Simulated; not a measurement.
# TiRe: the cost of one run

Computed with an electronic-structure code (DFT PBE, scalar-relativistic, plane waves, PAW, unless a step's input says otherwise).

1 further run of the same task is left out (set aside as unsound or not needed).

**1. The system as given**

Symmetry: Pm-3m, No. 221, cubic system. The conventional cell has a = 3.118 Å, b = 3.118 Å, c = 3.118 Å, α = 90.00°, β = 90.00°, γ = 90.00°. Ti (site symmetry m-3m) has 8 Re at 2.70 Å as nearest neighbours. Re (site symmetry m-3m) is surrounded by 8 Ti at 2.70 Å.

Structure file:

```cif
data_structure
_symmetry_space_group_name_H-M 'Pm-3m'
_symmetry_Int_Tables_number 221
_cell_length_a 3.1180
_cell_length_b 3.1180
_cell_length_c 3.1180
_cell_angle_alpha 90.000
_cell_angle_beta 90.000
_cell_angle_gamma 90.000
_cell_volume 30.31
loop_
_atom_site_label
_atom_site_type_symbol
_atom_site_symmetry_multiplicity
_atom_site_Wyckoff_symbol
_atom_site_fract_x
_atom_site_fract_y
_atom_site_fract_z
_atom_site_occupancy
Ti1 Ti 1 b 0.50000 0.50000 0.50000 1
Re1 Re 1 a 0.00000 0.00000 0.00000 1
```

The structure comes from the Crystallography Open Database.

**2. Functional and cell changed: PBEsol**

Against the listed cell: strain xx, yy, zz, yz, xz, xy = +1.7, +1.7, +1.7, +0.0, +0.0, +0.0 %.

input.yaml reads:

```yaml
crystal:
  lattice:
    - [3.17159842, 0.0, 0.0]
    - [0.0, 3.17159842, 0.0]
    - [0.0, 0.0, 3.17159842]
  atoms:
    - { symbol: Ti, position: [0.5, 0.5, 0.5] }
    - { symbol: Re, position: [0.0, 0.0, 0.0] }
basis:
  ecutwfc: 420
kpoints:
  mp_grid: { grid: [14, 14, 14] }
hamiltonian:
  xc: pbesol
scf:
  occupations: { method: gaussian, width: 0.1 }
output:
  forces: true
  stress: true
  eigenvalues: true
```

The run is started by

```console
> dft run input.yaml --threads 1 --pin off --max-ram 1331MiB --backend cpu --events-out ev --progress --plain --runs-dir out
```

**Question.** How long does this run take on 1 thread of an Arm CPU, shared host, and how much memory does it need?

About 6.1 s, with a peak of 0.37 GiB.
